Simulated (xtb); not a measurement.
# C3H11Si2 (SMILES C[Si](C)C[SiH3]) at GFN2-xTB

What is the vertical doublet–quartet gap of C3H11Si2 at GFN2-xTB? 

The calculation is run with xtb 6.7.1.

9 further runs of the same task are left out: 9 set aside as unsound or not needed.

### Step 1. The structure to begin with

C3H11Si2 has 16 atoms, charge 0, and is taken as a doublet. As SMILES, `C[Si](C)C[SiH3]`. The coordinates come from a GFN2-xTB relaxation. This is one conformer, not always the lowest.

Bond lengths: C1–Si2 1.906 Å, Si2–C3 1.906 Å, Si2–C4 1.911 Å, C4–Si5 1.904 Å, C1–H6 1.086 Å, C1–H7 1.089 Å, C1–H8 1.086 Å, C3–H9 1.086 Å, C3–H10 1.086 Å, C3–H11 1.089 Å, C4–H12 1.090 Å, C4–H13 1.090 Å, Si5–H14 1.466 Å, Si5–H15 1.466 Å, Si5–H16 1.465 Å. Some angles: C1–Si2–C3 110.1°, C1–Si2–C4 110.7°, C3–Si2–C4 110.7°, Si2–C4–Si5 115.5°, Si2–C1–H6 111.7°, Si2–C1–H7 110.3°, Si2–C1–H8 111.5°, Si2–C3–H9 111.5°, Si2–C3–H10 111.7°, Si2–C3–H11 110.4°.

### Step 2. Energy and gradient at GFN2-xTB

Input file input.xyz:

```xyz
16

C      0.20108     1.89843    -0.89278
Si     0.77986     0.74990     0.51424
C      2.03521    -0.52038    -0.15246
C     -0.71035    -0.13420     1.32040
Si    -1.72089    -1.25780     0.16164
H      1.02754     2.45945    -1.31810
H     -0.25243     1.31671    -1.69359
H     -0.53822     2.61322    -0.54439
H      2.35338    -1.21005     0.62332
H      2.92289    -0.03745    -0.54938
H      1.59055    -1.10723    -0.95456
H     -0.35630    -0.73262     2.16037
H     -1.37919     0.61405     1.74671
H     -0.85952    -2.31362    -0.37837
H     -2.26713    -0.46469    -0.94329
H     -2.82649    -1.87373     0.90025
```

On the command line:

```sh
$ xtb input.xyz --grad --uhf 1 --json | tee input.out
```

Standard output:

```text
* xtb version 6.7.1
[...]
          :  # basis functions                  43          :
[...]
          :  # electrons                        31          :
[...]
          :  Hamiltonian                  GFN2-xTB          :
[...]
          :  net charge                          0          :
          :  unpaired electrons                  1          :
[...]
   *** convergence criteria satisfied after 13 iterations ***
[...]
         ::                     SUMMARY                     ::
         :::::::::::::::::::::::::::::::::::::::::::::::::::::
         :: total energy             -15.407299355717 Eh    ::
         :: gradient norm              0.000341905244 Eh/a0 ::
         :: HOMO-LUMO gap              2.726474251695 eV    ::
         ::.................................................::
         :: SCC energy               -15.617723866421 Eh    ::
         :: -> isotropic ES            0.024321558722 Eh    ::
         :: -> anisotropic ES          0.003325306128 Eh    ::
         :: -> anisotropic XC          0.009406389690 Eh    ::
         :: -> dispersion             -0.011575911234 Eh    ::
         :: repulsion energy           0.210424510704 Eh    ::
         :: add. restraining           0.000000000000 Eh    ::
         :: total charge               0.000000000000 e     ::
         :::::::::::::::::::::::::::::::::::::::::::::::::::::
[...]
        16        1.0000           -0.2727687              -7.4224 (HOMO)
        17                         -0.1725726              -4.6959 (LUMO)
[...]
     #   Z          covCN         q      C6AA      α(0)
     1   6          3.648    -0.193    24.684     7.138
     2  14          2.661     0.377   180.566    29.509
     3   6          3.648    -0.193    24.684     7.138
     4   6          3.596    -0.243    26.122     7.398
     5  14          3.668     0.450    98.600    19.029
     6   1          0.925     0.023     2.693     2.566
     7   1          0.925     0.022     2.701     2.570
     8   1          0.925     0.020     2.728     2.583
     9   1          0.925     0.020     2.728     2.583
    10   1          0.925     0.023     2.693     2.566
    11   1          0.925     0.022     2.702     2.570
    12   1          0.925     0.012     2.863     2.646
    13   1          0.925     0.012     2.863     2.646
    14   1          0.918    -0.118     6.235     3.905
[...]
     #   Z sym  total        # sym  WBO       # sym  WBO       # sym  WBO
 ---------------------------------------------------------------------------
     1   6      3.977 --     8      0.994     6      0.994     7      0.985
                             2      0.894
     2  14      2.758 --     1      0.894     3      0.894     4      0.889
     3   6      3.977 --     9      0.994    10      0.994    11      0.985
                             2      0.894
     4   6      3.961 --    13      0.984    12      0.984     5      0.920
                             2      0.889
     5  14      3.659 --     4      0.920    14      0.895    15      0.895
                            16      0.891
     6   1      0.999 --     1      0.994
     7   1      0.999 --     1      0.985
     8   1      1.000 --     1      0.994
     9   1      1.000 --     3      0.994
[...]
molecular dipole:
                 x           y           z       tot (Debye)
 q only:        0.174       0.217       0.276
   full:       -0.030      -0.042      -0.063       0.206
molecular quadrupole (traceless):
[...]
          | TOTAL ENERGY              -15.407299355717 Eh   |
          | GRADIENT NORM               0.000341905244 Eh/α |
          | HOMO-LUMO GAP               2.726474251695 eV   |
           -------------------------------------------------
[...]
```

Standard error:

```text
normal termination of xtb
```

It took 0.038 s on 1 thread of Arm Neoverse N1, shared host.

### Step 3. The quartet at the same level

Input file struc.tmol:

```
$coord
      0.379986129140      3.587512766773     -1.687109689543  c
      1.473721815551      1.417105620857      0.971772762328  si
      3.845989506100     -0.983375680733     -0.288107644960  c
     -1.342366952628     -0.253601245925      2.495194374956  c
     -3.252010790607     -2.376897519554      0.305455330785  si
      1.941769182098      4.647686917211     -2.490848004869  h
     -0.477023565639      2.488221285556     -3.200421267405  h
     -1.017088394796      4.938270103395     -1.028748004985  h
      4.447243667172     -2.286663097103      1.177904088002  h
      5.523461592407     -0.070770243367     -1.038177738347  h
      3.005703887524     -2.092361456969     -1.803856969523  h
     -0.673309418204     -1.384451153423      4.082507627858  h
     -2.606291373823      1.160386326826      3.300803519145  h
     -1.624257398638     -4.372108156457     -0.715015673775  h
     -4.284254788923     -0.878136832852     -1.782559756098  h
     -5.341291993993     -3.540836531495      1.701225943694  h
$end
```

On the command line:

```sh
$ xtb struc.tmol --json --grad -u 3 | tee run.log
```

Standard output (excerpt; [...] marks lines left out):

```text
* xtb version 6.7.1
[...]
          :  # basis functions                  43          :
[...]
          :  # electrons                        31          :
[...]
          :  Hamiltonian                  GFN2-xTB          :
[...]
          :  net charge                          0          :
          :  unpaired electrons                  3          :
[...]
   *** convergence criteria satisfied after 28 iterations ***
[...]
         ::                     SUMMARY                     ::
         :::::::::::::::::::::::::::::::::::::::::::::::::::::
         :: total energy             -15.178469109198 Eh    ::
         :: gradient norm              0.081510404357 Eh/a0 ::
         :: HOMO-LUMO gap              0.323488960185 eV    ::
         ::.................................................::
         :: SCC energy               -15.388893619897 Eh    ::
         :: -> isotropic ES            0.013236730916 Eh    ::
         :: -> anisotropic ES          0.003076680614 Eh    ::
         :: -> anisotropic XC          0.008396671479 Eh    ::
         :: -> dispersion             -0.011384017790 Eh    ::
         :: repulsion energy           0.210424510698 Eh    ::
         :: add. restraining           0.000000000000 Eh    ::
         :: total charge               0.000000000041 e     ::
         :::::::::::::::::::::::::::::::::::::::::::::::::::::
[...]
        17        0.9981           -0.1574548              -4.2846 (HOMO)
        18        0.0019           -0.1455668              -3.9611 (LUMO)
[...]
molecular dipole:
                 x           y           z       tot (Debye)
 q only:        0.372       0.407       0.406
   full:        0.236       0.285       0.342       1.279
molecular quadrupole (traceless):
[...]
          | TOTAL ENERGY              -15.178469109198 Eh   |
          | GRADIENT NORM               0.081510404357 Eh/α |
          | HOMO-LUMO GAP               0.323488960185 eV   |
           -------------------------------------------------
[...]
```

Standard error:

```text
normal termination of xtb
```

Run time: 0.051 s. Hardware: 1 thread of Arm Neoverse N1, shared host.

### Step 4. Results

Level: GFN2-xTB.

| quantity | value |
| --- | --- |
| doublet: total energy | -15.40730 Eh |
| doublet: dipole moment | 0.21 D |
| doublet: HOMO energy (partly filled) | -7.42 eV |
| doublet: LUMO energy | -4.70 eV |
| doublet: dispersion energy | -30.39 kJ/mol |
| doublet: largest force on an atom | 0.009 eV/Å |
| doublet: mean polarisability (D4 model) | 102.6 bohr³ |
| quartet: total energy | -15.17847 Eh |
| quartet: dipole moment | 1.28 D |
| quartet: HOMO energy (partly filled) | -4.28 eV |
| quartet: LUMO energy | -3.96 eV |
| quartet: dispersion energy | -29.89 kJ/mol |
| quartet: largest force on an atom | 2.755 eV/Å |
| quartet: mean polarisability (D4 model) | 102.1 bohr³ |
| vertical energy of the quartet above the doublet | 6.227 eV |

What this shows: The method runs without spin polarisation, so open shells lack the exchange term that lowers high spin: such gaps come out too high and can have the wrong sign. At this shape the quartet lies 6.23 eV (601 kJ/mol) above the doublet.
